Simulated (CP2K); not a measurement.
**C2H2BF (SMILES C#CBF), run twice**

Wanted: energy and gradient of C2H2BF, PM6.

The calculation is run with CP2K 2026.2.

3 further runs of the same task are left out: 1 that didn't finish, 2 set aside as unsound or not needed.

## Step 1: The system as given

C2H2BF has 6 atoms, charge 0, and is taken as a singlet. SMILES: `C#CBF`. The coordinates come from a PBE0-D4/def2-TZVP relaxation.

Bond lengths: C1–C2 1.206 Å, C2–B3 1.520 Å, B3–F4 1.320 Å, C1–H5 1.066 Å, B3–H6 1.195 Å. Angles: C1–C2–B3 177.2°, C2–B3–F4 119.6°, C2–C1–H5 179.5°, C2–B3–H6 122.2°, F4–B3–H6 118.2°.

## Step 2: First attempt

Contents of run.inp:

```
&GLOBAL
   PROJECT run
   RUN_TYPE SINGLE_POINT
   PRINT_LEVEL MEDIUM
&END GLOBAL

&FORCE_EVAL
   METHOD Quickstep
   &DFT
      &QS
         METHOD PM6
         EPS_DEFAULT 1.0E-10
         &SE
            &COULOMB
               CUTOFF [angstrom] 50
               RC_RANGE [angstrom] 0
            &END COULOMB
            &EXCHANGE
               CUTOFF [angstrom] 50
               RC_RANGE [angstrom] 0
            &END EXCHANGE
         &END SE
      &END QS
      &POISSON
         PERIODIC NONE
         POISSON_SOLVER ANALYTIC
      &END POISSON
      &SCF
         SCF_GUESS ATOMIC
         EPS_SCF 1.0E-06
         MAX_SCF 80
         ADDED_MOS 4
         &DIAGONALIZATION
            ALGORITHM STANDARD
         &END DIAGONALIZATION
         &MIXING
            METHOD DIRECT_P_MIXING
            ALPHA 0.4
         &END MIXING
      &END SCF
      &PRINT
         &MOMENTS
            PERIODIC F
            REFERENCE COM
            MAX_MOMENT 1
         &END MOMENTS
         &MO ON
            ENERGIES T
            OCCUPATION_NUMBERS T
            NDIGITS 6
            &EACH
               QS_SCF 0
            &END EACH
            ADD_LAST NUMERIC
         &END MO
         &HIRSHFELD OFF
         &END HIRSHFELD
      &END PRINT
   &END DFT
   &SUBSYS
      &CELL
         ABC 8.1 11.7 12.1
         PERIODIC NONE
      &END CELL
      &COORD
         C      4.016650     7.006350     4.832100
         C      4.038650     6.240350     5.763400
         B      4.063750     5.333350     6.982400
         F      4.102650     4.023550     6.819600
         H      3.997350     7.676450     4.003000
         H      4.049450     5.763650     8.097000
      &END COORD
   &END SUBSYS
   &PRINT
      &FORCES ON
      &END FORCES
   &END PRINT
&END FORCE_EVAL
```

Launch:

```bash
$ OMP_NUM_THREADS=1 cp2k.psmp run.inp > run.out
```

The program printed:

```text
*******************************************************************************
 *   ___                                                                       *
 *  /   \                                                                      *
 * [ABORT]                                                                     *
 *  \___/               invalid value for enumeration:SINGLE_POINT             *
 *    |                                                                        *
 *  O/|                                                                        *
 * /| |                                                                        *
 * / \                                     input/input_enumeration_types.F:215 *
 *******************************************************************************

 ===== Routine Calling Stack =====

            4 val_create_parsing
            3 section_vals_parse
            2 section_vals_parse
            1 read_input
```

Wall time 1.1 s (1 thread of AMD EPYC 7R43 (Zen 3), shared host); peak memory 0.16 GiB.

## Step 3: What went wrong

The program refused the input.

The log says `\___/               invalid value for enumeration:SINGLE_POINT`. What is wrong: unknown run type.

## Step 4: The mended input

Contents of run.inp:

```
&FORCE_EVAL
 METHOD QUICKSTEP
 &DFT
  CHARGE 0
  MULTIPLICITY 1
  &QS
   METHOD PM6
   EPS_DEFAULT 1.0E-10
   &SE
    &COULOMB
     CUTOFF [angstrom] 50
     RC_RANGE [angstrom] 0
    &END COULOMB
    &EXCHANGE
     CUTOFF [angstrom] 50
     RC_RANGE [angstrom] 0
    &END EXCHANGE
   &END SE
  &END QS
  &POISSON
   PERIODIC NONE
   POISSON_SOLVER ANALYTIC
  &END POISSON
  &SCF
   SCF_GUESS ATOMIC
   EPS_SCF 1.0E-06
   MAX_SCF 80
   ADDED_MOS 4
   &DIAGONALIZATION
    ALGORITHM STANDARD
   &END DIAGONALIZATION
   &MIXING
    METHOD DIRECT_P_MIXING
    ALPHA 0.4
   &END MIXING
  &END SCF
  &PRINT
   &MOMENTS
    PERIODIC F
    REFERENCE COM
    MAX_MOMENT 1
   &END MOMENTS
   &MO ON
    ENERGIES T
    OCCUPATION_NUMBERS T
    NDIGITS 6
    &EACH
     QS_SCF 0
    &END EACH
    ADD_LAST NUMERIC
   &END MO
   &HIRSHFELD OFF
   &END HIRSHFELD
  &END PRINT
 &END DFT
 &SUBSYS
  &CELL
   ABC [angstrom] 8.1 11.7 12.1
   PERIODIC NONE
  &END CELL
  &COORD
   C      4.016650     7.006350     4.832100
   C      4.038650     6.240350     5.763400
   B      4.063750     5.333350     6.982400
   F      4.102650     4.023550     6.819600
   H      3.997350     7.676450     4.003000
   H      4.049450     5.763650     8.097000
  &END COORD
 &END SUBSYS
 &PRINT
  &FORCES ON
  &END FORCES
 &END PRINT
&END FORCE_EVAL
&GLOBAL
 PROJECT_NAME run
 RUN_TYPE ENERGY_FORCE
 PRINT_LEVEL MEDIUM
&END GLOBAL
```

Launch:

```bash
$ OMP_NUM_THREADS=1 cp2k.psmp run.inp > run.out
```

The program printed:

```text
CP2K| version string:                                       CP2K version 2026.2
[...]
 GLOBAL| Method name                                                        CP2K
[...]
 GLOBAL| Run type                                                   ENERGY_FORCE
[...]
                             - Atoms:                                          6
[...]
                             - Spherical basis functions:                     18
[...]
 Number of electrons:                                                         20
[...]
     1 P_Mix/Diag. 0.40E+00    0.0     0.96473196       -24.8513013290 -2.49E+01
[...]
    16 DIIS/Diag.  0.21E-06    0.0     0.00000048       -29.3347441938 -1.24E-11
  *** SCF run converged in    16 steps ***
  Core-core repulsion energy [eV]:                            923.25890484788476
  Core Hamiltonian energy [eV]:                             -1309.91021302036211
  Two-electron integral energy [eV]:                         -823.17535283599989
  Electronic energy [eV]:                                   -1721.49788943836188
  Total energy [eV]:                                         -798.23898459047723
  Atomic reference energy [eV]:                               796.63469547605973
  Heat of formation [kcal/mol]:                               -36.99578879038868
[...]
 SE_DIPOLE| Moment [Debye]          0.04241483      -1.40594412      -0.01460089
 SE_DIPOLE| Derivative [a.u.]       0.00000000       0.00000000       0.00000000
 ENERGY| Total FORCE_EVAL ( QS ) energy [hartree]            -29.334744193767172
 FORCES| Atomic forces [hartree/bohr]
 FORCES|   Atom     x               y               z               |f|
 FORCES|      1 -1.98956150E-04  6.91956981E-03 -9.70193966E-03   1.19183750E-02
 FORCES|      2 -1.93414325E-05  1.40704081E-05 -3.41511343E-03   3.41519719E-03
 FORCES|      3 -3.66131930E-04  1.23924036E-02  1.03913625E-02   1.61767158E-02
 FORCES|      4  2.52769455E-04 -8.34214264E-03 -4.80884743E-03   9.63225050E-03
 FORCES|      5  2.89057104E-04 -9.74764674E-03  1.25021213E-02   1.58556995E-02
 FORCES|      6  4.26029524E-05 -1.23625442E-03 -4.96758330E-03   5.11927962E-03
 FORCES| Sum     3.46944695E-18  0.00000000E+00  1.11022302E-16
 FORCES| Total atomic force                                       1.11076499E-16
[...]
```

It took 1.2 s on 1 thread of AMD EPYC 7R43 (Zen 3), shared host; peak memory 0.18 GiB.

## Step 5: What came out

At PM6:

```
                                 quantity           value
                             total energy    -29.33474 Eh
                            dipole moment          1.41 D
                              HOMO energy       -11.17 eV
                              LUMO energy        -0.12 eV
                            HOMO–LUMO gap        11.05 eV
heat of formation at this unrelaxed shape  -37.0 kcal/mol
                 largest force on an atom      0.832 eV/Å
```

**Reading.** The largest force is 0.83 eV/Å: the shape isn't a stationary point for this species at this level.
